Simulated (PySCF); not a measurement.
**NBrO (nitrosyl bromide) at FCI/STO-3G**

Aim: the vertical ionisation energy of NBrO (nitrosyl bromide) at FCI/STO-3G, from 2 runs. Input form: a Python script.

The calculation is run with PySCF 2.14.0.

6 further runs of the same task are left out: 6 set aside as unsound or not needed.

## Step 1: Starting point

The species is NBrO (3 atoms), meant as a singlet with charge 0. As SMILES, `O=NBr`. Geometry: relaxed at PBE0-D4/def2-TZVP.

Bond lengths: O1–N2 1.126 Å, N2–Br3 2.117 Å. Angles: O1–N2–Br3 114.9°.

## Step 2: A single-point energy at FCI/STO-3G

File start.xyz:

```xyz
3
BrNO
O      0.941780    -0.646800     0.448530
N     -0.044940    -0.636480    -0.092930
Br    -0.896840     1.283280    -0.355590
```

File calc.py:

```python
# nitrosyl bromide
from pyscf import gto, scf, mcscf
from pyscf import fci

molecule = gto.Mole()
molecule.atom = 'start.xyz'
molecule.basis = 'sto-3g'
molecule.verbose = 3
molecule.spin = 0
molecule.max_memory = 1860
molecule.build()

myscf = scf.RHF(molecule)
myscf.conv_tol = 1e-10
myscf.kernel()
if not myscf.converged:
    myscf = myscf.newton().run(myscf.mo_coeff, myscf.mo_occ)

cas = mcscf.CASCI(myscf, myscf.mo_coeff.shape[-1] - 11, (molecule.nelec[0] - 11, molecule.nelec[1] - 11))  # full CI above the frozen core
cas.fcisolver = fci.direct_spin0.FCI(molecule)  # even spin states alone
cas.kernel()
print('<S^2> = %.4f' % cas.fcisolver.spin_square(cas.ci, cas.ncas, cas.nelecas)[0])
energy = cas.e_tot
print(f'total energy: {energy:.8f} hartree')
```

On the command line:

```bash
$ OMP_NUM_THREADS=1 python calc.py
```

Output:

```text
converged SCF energy = -2672.14257085671
CASCI E = -2672.31923670395  E(CI) = -229.728839952492  S^2 = 0.0000000
<S^2> = 0.0000
total energy: -2672.31923670 hartree
```

Wall time 25 s (1 thread of Arm Neoverse V2, shared host); peak memory 0.22 GiB.

## Step 3: The doublet cation, same level

File input.py:

```python
from pyscf import gto, mcscf

mol = gto.M(
    atom=[
    ('O', (0.941780, -0.646800, 0.448530)),
    ('N', (-0.044940, -0.636480, -0.092930)),
    ('Br', (-0.896840, 1.283280, -0.355590)),
],
    spin=1,
    max_memory=1860,
    verbose=3,
    charge=1,
    basis='sto-3g',
)

hf = mol.ROHF()
hf.conv_tol = 1e-10
hf.kernel()
if not hf.converged:
    hf = hf.newton().run(hf.mo_coeff, hf.mo_occ)

cas = mcscf.CASCI(hf, hf.mo_coeff.shape[-1] - 11, (mol.nelec[0] - 11, mol.nelec[1] - 11))  # full CI above the frozen core
cas.fix_spin_(ss=0.75)
cas.kernel()
etot = cas.e_tot
print(f'total energy: {etot:.8f} hartree')
```

On the command line:

```bash
$ OMP_NUM_THREADS=1 python input.py
```

Output:

```text
converged SCF energy = -2671.85747846596
CASCI E = -2672.05685058501  E(CI) = -229.449763463507  S^2 = 0.7500000
total energy: -2672.05685059 hartree
```

Run time: 5.2 min. Hardware: 1 thread of Arm Neoverse V2, shared host; peak memory 0.47 GiB.

## Step 4: Results

At FCI/STO-3G, 11 core orbitals frozen:

```
                                                    quantity           value
                                  singlet NBrO: total energy  -2672.31924 Eh
          singlet NBrO: dipole moment (Hartree–Fock density)          1.68 D
           singlet NBrO: HOMO energy (Hartree–Fock orbitals)        -7.96 eV
           singlet NBrO: LUMO energy (Hartree–Fock orbitals)         4.75 eV
         singlet NBrO: HOMO–LUMO gap (Hartree–Fock orbitals)        12.71 eV
  singlet NBrO: correlation energy (11 core orbitals frozen)      -176.7 mEh
                                doublet cation: total energy  -2672.05685 Eh
doublet cation: correlation energy (11 core orbitals frozen)      -199.4 mEh
          vertical ionisation energy (to the doublet cation)        7.140 eV
```

What this shows: Removing an electron at fixed nuclei costs 7.14 eV (165 kcal/mol). In a minimal basis such a difference can be off by several eV, whatever the method. Mulliken charges (singlet NBrO) of the mean-field density run from -0.12 on Br3 to +0.14 on N2; they depend strongly on the basis. Mulliken charges (doublet cation) of the mean-field density run from +0.21 on O1 to +0.46 on Br3; they depend strongly on the basis.
